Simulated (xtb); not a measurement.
# Si3H4F2 (SMILES F[Si]1(F)[SiH2][SiH2]1): GFN2-xTB


Program for the calculation: xtb 6.7.1.

2 further runs of the same task are left out: 1 that didn't finish, 1 set aside as unsound or not needed.

## Step 1: The system as given

The species is Si3H4F2 (9 atoms), meant as a singlet with charge 0. As SMILES, `F[Si]1(F)[SiH2][SiH2]1`. Geometry: optimised at GFN2-xTB.

Bond lengths: F1–Si2 1.619 Å, Si2–F3 1.620 Å, Si2–Si4 2.322 Å, Si2–Si5 2.324 Å, Si4–H6 1.471 Å, Si4–H7 1.473 Å, Si5–H8 1.472 Å, Si5–H9 1.473 Å. Some angles: F1–Si2–F3 95.6°, F1–Si2–Si4 125.1°, F1–Si2–Si5 128.0°, F3–Si2–Si4 122.1°, F3–Si2–Si5 124.5°, Si4–Si2–Si5 62.8°, Si2–Si4–H6 124.0°, Si2–Si4–H7 123.9°, Si2–Si5–H8 121.4°, Si2–Si5–H9 121.8°. A long bond or contact: Si4–Si5 2.420 Å.

## Step 2: Energy and gradient at GFN2-xTB

xtb.inp reads:

```
$chrg 0
$spin 0
$end
```

in.coord reads:

```
$coord angs
     1.5410200    -2.1765200    -0.3449300  F
     1.0795300    -0.6990400     0.1313100  Si
     2.5084300    -0.2861300     0.7721700  F
    -0.1766800     0.7824100    -1.1407000  Si
    -0.9829100    -0.0498900     0.9837500  Si
     0.1655300     2.2008900    -1.3281200  H
    -0.8538200     0.4166300    -2.3970100  H
    -2.0976500    -1.0034200     1.1038300  H
    -1.0949400     0.7687700     2.2026000  H
$end
```

Launch:

```
$ xtb in.coord --gfn 2 --grad -I xtb.inp --norestart --dipole | tee xtb.out
```

What it wrote:

```text
* xtb version 6.7.1
[...]
          :  # basis functions                  42          :
[...]
          :  # electrons                        30          :
[...]
          :  Hamiltonian                  GFN2-xTB          :
[...]
          :  net charge                          0          :
          :  unpaired electrons                  0          :
[...]
   *** convergence criteria satisfied after 13 iterations ***
[...]
         ::                     SUMMARY                     ::
         :::::::::::::::::::::::::::::::::::::::::::::::::::::
         :: total energy             -16.718744101708 Eh    ::
         :: gradient norm              0.000971124020 Eh/a0 ::
         :: HOMO-LUMO gap              2.918655001771 eV    ::
         ::.................................................::
         :: SCC energy               -16.790446354454 Eh    ::
         :: -> isotropic ES            0.041406948789 Eh    ::
         :: -> anisotropic ES         -0.004552449194 Eh    ::
         :: -> anisotropic XC         -0.000016000002 Eh    ::
         :: -> dispersion             -0.006305799483 Eh    ::
         :: repulsion energy           0.071702252745 Eh    ::
         :: add. restraining           0.000000000000 Eh    ::
         :: total charge               0.000000000000 e     ::
         :::::::::::::::::::::::::::::::::::::::::::::::::::::
[...]
        15        2.0000           -0.3330168              -9.0618 (HOMO)
        16                         -0.2257582              -6.1432 (LUMO)
[...]
     #   Z          covCN         q      C6AA      α(0)
     1   9 F        0.705    -0.284    12.156     4.117
     2  14 Si       3.288     0.437   124.114    22.712
     3   9 F        0.705    -0.290    12.221     4.128
     4  14 Si       3.665     0.288   102.788    19.430
     5  14 Si       3.665     0.288   102.806    19.432
     6   1 H        0.916    -0.109     5.889     3.796
     7   1 H        0.915    -0.112     5.996     3.830
     8   1 H        0.916    -0.110     5.924     3.807
     9   1 H        0.916    -0.107     5.830     3.776
[...]
molecular dipole:
                 x           y           z       tot (Debye)
 q only:       -1.140       0.660      -0.112
   full:       -1.001       0.584      -0.102       2.958
molecular quadrupole (traceless):
[...]
          | TOTAL ENERGY              -16.718744101708 Eh   |
          | GRADIENT NORM               0.000971124020 Eh/α |
          | HOMO-LUMO GAP               2.918655001771 eV   |
           -------------------------------------------------
[...]
```

Standard error:

```text
normal termination of xtb
```

Wall time 0.048 s (1 thread of Intel Xeon Platinum 8488C (Sapphire Rapids), shared host).

## Step 3: Energy and gradient at GFN2-xTB (ddCOSMO dmf)

xtb.inp is that of step 2.

in.coord is that of step 2.

Launch:

```
$ xtb in.coord --grad --gfn 2 --cosmo dmf --norestart --dipole -I xtb.inp -P 1 | tee in.out
```

What it wrote, cut to the lines that bear on the results:

```text
* xtb version 6.7.1
[...]
      * Solvation model:               COSMO
        Solvent                        dmf
[...]
        Solvent mass                       7.3100E+01 g/mol
[...]
          :  # basis functions                  42          :
[...]
          :  # electrons                        30          :
[...]
          :  Hamiltonian                  GFN2-xTB          :
[...]
          :  net charge                          0          :
          :  unpaired electrons                  0          :
[...]
   *** convergence criteria satisfied after 17 iterations ***
[...]
         ::                     SUMMARY                     ::
         :::::::::::::::::::::::::::::::::::::::::::::::::::::
         :: total energy             -16.738157762237 Eh    ::
         :: total w/o Gsasa/hb       -16.730493882717 Eh    ::
         :: gradient norm              0.023561410574 Eh/a0 ::
         :: HOMO-LUMO gap              2.941372487033 eV    ::
         ::.................................................::
         :: SCC energy               -16.809860014982 Eh    ::
         :: -> isotropic ES            0.058986245073 Eh    ::
         :: -> anisotropic ES         -0.007980251925 Eh    ::
         :: -> anisotropic XC         -0.001359531410 Eh    ::
         :: -> dispersion             -0.006240344284 Eh    ::
         :: -> Gsolv                  -0.022623824520 Eh    ::
         ::    -> Gelec               -0.014959945000 Eh    ::
         ::    -> Gsasa               -0.007663879520 Eh    ::
         ::    -> Ghb                  0.000000000000 Eh    ::
         ::    -> Gshift               0.000000000000 Eh    ::
[...]
        15        2.0000           -0.3186541              -8.6710 (HOMO)
        16                         -0.2105606              -5.7296 (LUMO)
[...]
molecular dipole:
                 x           y           z       tot (Debye)
 q only:       -1.763       1.019      -0.156
   full:       -1.243       0.727      -0.123       3.674
molecular quadrupole (traceless):
[...]
          | TOTAL ENERGY              -16.738157762237 Eh   |
          | GRADIENT NORM               0.023561410574 Eh/α |
          | HOMO-LUMO GAP               2.941372487033 eV   |
           -------------------------------------------------
[...]
```

Standard error:

```text
normal termination of xtb
```

Wall time 0.12 s (1 thread of Intel Xeon Platinum 8488C (Sapphire Rapids), shared host).

## Step 4: Outcome

At GFN2-xTB:

| quantity | value |
| --- | --- |
| gas phase: total energy | -16.71874 Eh |
| gas phase: dipole moment | 2.96 D |
| gas phase: HOMO energy | -9.06 eV |
| gas phase: LUMO energy | -6.14 eV |
| gas phase: HOMO–LUMO gap | 2.92 eV |
| gas phase: dispersion energy | -16.56 kJ/mol |
| gas phase: largest force on an atom | 0.030 eV/Å |
| gas phase: mean polarisability (D4 model) | 85.0 bohr³ |
| ddCOSMO, dmf: total energy | -16.73816 Eh |
| ddCOSMO, dmf: dipole moment | 3.67 D |
| ddCOSMO, dmf: HOMO energy | -8.67 eV |
| ddCOSMO, dmf: LUMO energy | -5.73 eV |
| ddCOSMO, dmf: HOMO–LUMO gap | 2.94 eV |
| ddCOSMO, dmf: dispersion energy | -16.38 kJ/mol |
| ddCOSMO, dmf: solvent term in the energy | -59.4 kJ/mol |
| ddCOSMO, dmf: largest force on an atom | 0.871 eV/Å |
| ddCOSMO, dmf: mean polarisability (D4 model) | 84.6 bohr³ |
| energy change from gas to solvent at fixed shape | -0.528 eV |

The solvent model (ddCOSMO, dmf) lowers the energy by 0.53 eV (−51.0 kJ/mol) at the same shape. The largest force (ddCOSMO, dmf) is 0.87 eV/Å: the shape isn't a stationary point for this species at this level. Mulliken charges (gas phase) run from -0.29 on F3 to +0.44 on Si2. Mulliken charges (ddCOSMO, dmf) run from -0.35 on F3 to +0.44 on Si2.
